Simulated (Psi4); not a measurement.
# CH2BCl2F (SMILES FB(Cl)CCl): wB97X-V/6-31G(d) (spherical functions)

Aim: the vertical ionisation energy of CH2BCl2F at wB97X-V/6-31G* (spherical functions), from 2 runs. 

Program for the calculation: Psi4 1.11.

1 further run of the same task is left out (set aside as unsound or not needed).

## Step 1: The structure to begin with

The species is CH2BCl2F (7 atoms), meant as a singlet with charge 0. As SMILES, `FB(Cl)CCl`. The coordinates come from a PBE0-D4/def2-TZVP relaxation. This is one conformer, not always the lowest.

Bond lengths: F1–B2 1.315 Å, B2–Cl3 1.747 Å, B2–C4 1.569 Å, C4–Cl5 1.795 Å, C4–H6 1.089 Å, C4–H7 1.087 Å. Angles: F1–B2–Cl3 118.1°, F1–B2–C4 120.1°, Cl3–B2–C4 121.8°, B2–C4–Cl5 103.6°, B2–C4–H6 113.2°, B2–C4–H7 114.4°, Cl5–C4–H6 107.3°, Cl5–C4–H7 107.4°, H6–C4–H7 110.3°.

## Step 2: A single-point energy at wB97X-V/6-31G(d) (spherical functions)

Input file ch2bcl2f.xyz:

```xyz
7
CH2BCl2F
F      1.449400    -0.768200     1.018700
B      0.354900    -0.746900     0.290100
Cl    -0.248500    -2.263700    -0.333500
C     -0.356700     0.616100    -0.021200
Cl     0.484700     1.203800    -1.493400
H     -0.209600     1.364300     0.756900
H     -1.413000     0.526600    -0.263300
```

Input file run.py:

```python
import numpy as np
from ase.calculators.psi4 import Psi4
from ase.io import read

a = read('ch2bcl2f.xyz')
calc = Psi4(atoms=a, method='wb97x-v', basis='6-31G*', memory='2200MB', num_threads=1, charge=0, multiplicity=1, label='calc')
calc.psi4.set_options({'puream': True, 'e_convergence': 1e-09, 'd_convergence': 1e-08, 'scf_type': 'pk', 'dft_radial_points': 99, 'dft_spherical_points': 590})
a.calc = calc

print(f'energy: {a.get_potential_energy():.6f} eV')
```

On the command line:

```bash
$ python run.py
```

calc.dat:

```text
[...]
  Running in c1 symmetry.
[...]
  Nuclear repulsion =  251.699498113820709
[...]
  Multiplicity = 1
[...]
  Nalpha       = 28
  Nbeta        = 28
[...]
    Number of basis functions: 82
[...]
   @RKS iter   1: -1084.21467689177325   -4.12463e-01   4.48494e-03 DIIS/ADIIS
[...]
   @RKS iter  12: -1084.27667796607534   -8.18545e-12   6.02889e-09 DIIS
[...]
    Orbital Energies [Eh]
    ---------------------
    Doubly Occupied:
       1A   -101.523840     2A   -101.522452     3A    -24.805873
       4A    -10.338622     5A     -9.569582     6A     -9.565452
       7A     -7.322832     8A     -7.322084     9A     -7.317497
      10A     -7.315645    11A     -7.311167    12A     -7.310793
      13A     -6.969132    14A     -1.367521    15A     -1.007093
      16A     -0.980931    17A     -0.820271    18A     -0.688829
      19A     -0.618856    20A     -0.607530    21A     -0.593949
      22A     -0.561442    23A     -0.533910    24A     -0.490908
      25A     -0.458385    26A     -0.443020    27A     -0.415975
      28A     -0.405131
[...]
  @RKS Final Energy: -1084.27667796607534
   => Energetics <=
    Nuclear Repulsion Energy =            251.6994981138207095
    One-Electron Energy =               -1996.6738012637038082
    Two-Electron Energy =                 717.8145287164531965
    DFT Exchange-Correlation Energy =     -57.3456211835608798
    Empirical Dispersion Energy =           0.0000000000000000
    VV10 Nonlocal Energy =                  0.2287176509155630
    Total Energy =                      -1084.2766779660753400
[...]
 Multipole Moments:
 ------------------------------------------------------------------------------------
     Multipole            Electronic (a.u.)      Nuclear  (a.u.)        Total (a.u.)
 ------------------------------------------------------------------------------------
 L = 1.  Multiply by 2.5417464519 to convert [e a0] to [Debye]
 Dipole X            :          2.4150689           -2.8937503           -0.4786814
 Dipole Y            :         -3.0926542            3.3574661            0.2648118
 Dipole Z            :          0.3124335            0.2293251            0.5417586
 Magnitude           :                                                    0.7699114
[...]
```

Standard output:

```text
energy: -29504.671241 eV
```

It took 56 s on 1 thread of AMD EPYC 9R45 (Zen 5), shared host; peak memory 1.1 GiB.

## Step 3: The doublet cation at the same level

Input file ch2bcl2f.inp:

```
memory 2.2 GB

molecule molecule1 {
  1 2
  F      1.449400    -0.768200     1.018700
  B      0.354900    -0.746900     0.290100
  Cl    -0.248500    -2.263700    -0.333500
  C     -0.356700     0.616100    -0.021200
  Cl     0.484700     1.203800    -1.493400
  H     -0.209600     1.364300     0.756900
  H     -1.413000     0.526600    -0.263300
  symmetry c1
  no_reorient
  no_com
}

set {
  basis                6-31G*
  reference            uks
  puream               true
  e_convergence        1e-09
  d_convergence        1e-08
  scf_type             pk
  dft_radial_points    99
  dft_spherical_points 590
  maxiter              100
}

e_tot, wfn = energy("wb97x-v", return_wfn=True)
```

On the command line:

```bash
$ psi4 -n 1 ch2bcl2f.inp ch2bcl2f.out
```

ch2bcl2f.out:

```text
[...]
  Running in c1 symmetry.
[...]
  Nuclear repulsion =  251.699498113820738
[...]
  Multiplicity = 2
[...]
  Nalpha       = 28
  Nbeta        = 27
[...]
    Number of basis functions: 82
[...]
   @UKS iter   1: -1083.78890051479311    1.33136e-02   4.63956e-03 DIIS/ADIIS
[...]
   @UKS iter  23: -1083.86307089506977   -1.52340e-11   7.69309e-09 DIIS
[...]
   @S^2 Observed:                7.548728032E-01
[...]
    Orbital Energies [Eh]
    ---------------------
    Alpha Occupied:
       1A   -101.856157     2A   -101.730110     3A    -25.006443
       4A    -10.603818     5A     -9.895053     6A     -9.774131
       7A     -7.653856     8A     -7.647166     9A     -7.636380
      10A     -7.528179    11A     -7.522328    12A     -7.520086
      13A     -7.199673    14A     -1.564926    15A     -1.306575
      16A     -1.186211    17A     -1.091217    18A     -0.896827
      19A     -0.853171    20A     -0.841103    21A     -0.819620
      22A     -0.784630    23A     -0.780190    24A     -0.746098
      25A     -0.700903    26A     -0.688771    27A     -0.650345
      28A     -0.637565
    Alpha Virtual:
[...]
  @UKS Final Energy: -1083.86307089506977
   => Energetics <=
    Nuclear Repulsion Energy =            251.6994981138207379
    One-Electron Energy =               -1983.0147773823973694
    Two-Electron Energy =                 704.3695611564696719
    DFT Exchange-Correlation Energy =     -57.1434491976915595
    Empirical Dispersion Energy =           0.0000000000000000
    VV10 Nonlocal Energy =                  0.2260964147286838
    Total Energy =                      -1083.8630708950697681
[...]
 Multipole Moments:
 ------------------------------------------------------------------------------------
     Multipole            Electronic (a.u.)      Nuclear  (a.u.)        Total (a.u.)
 ------------------------------------------------------------------------------------
 L = 1.  Multiply by 2.5417464519 to convert [e a0] to [Debye]
 Dipole X            :        -28.6462684           28.4813852           -0.1648832
 Dipole Y            :         44.4869881          -43.6131782            0.8738099
 Dipole Z            :         37.0262761          -37.9307718           -0.9044956
 Magnitude           :                                                    1.2684016
[...]
```

Wall time 1.8 min (1 thread of AMD EPYC 9R45 (Zen 5), shared host); peak memory 1.1 GiB.

## Step 4: Results

Level: wB97X-V/6-31G* (spherical functions).

| quantity | value |
| --- | --- |
| singlet CH2BCl2F: total energy | -1084.27668 Eh |
| singlet CH2BCl2F: dipole moment | 1.96 D |
| singlet CH2BCl2F: HOMO energy | -11.02 eV |
| singlet CH2BCl2F: LUMO energy | 1.19 eV |
| singlet CH2BCl2F: HOMO–LUMO gap | 12.22 eV |
| doublet cation: total energy | -1083.86307 Eh |
| doublet cation: HOMO energy (highest over α and β) | -16.98 eV |
| doublet cation: LUMO energy (lowest over α and β) | -11.48 eV |
| doublet cation: ⟨S²⟩ | 0.755 |
| vertical ionisation energy (to the doublet cation) | 11.255 eV |

**Reading.** Removing an electron at fixed nuclei costs 11.25 eV (1086 kJ/mol). −ε(HOMO) before ionisation, 11.02 eV, is 0.23 eV below this ionisation energy.
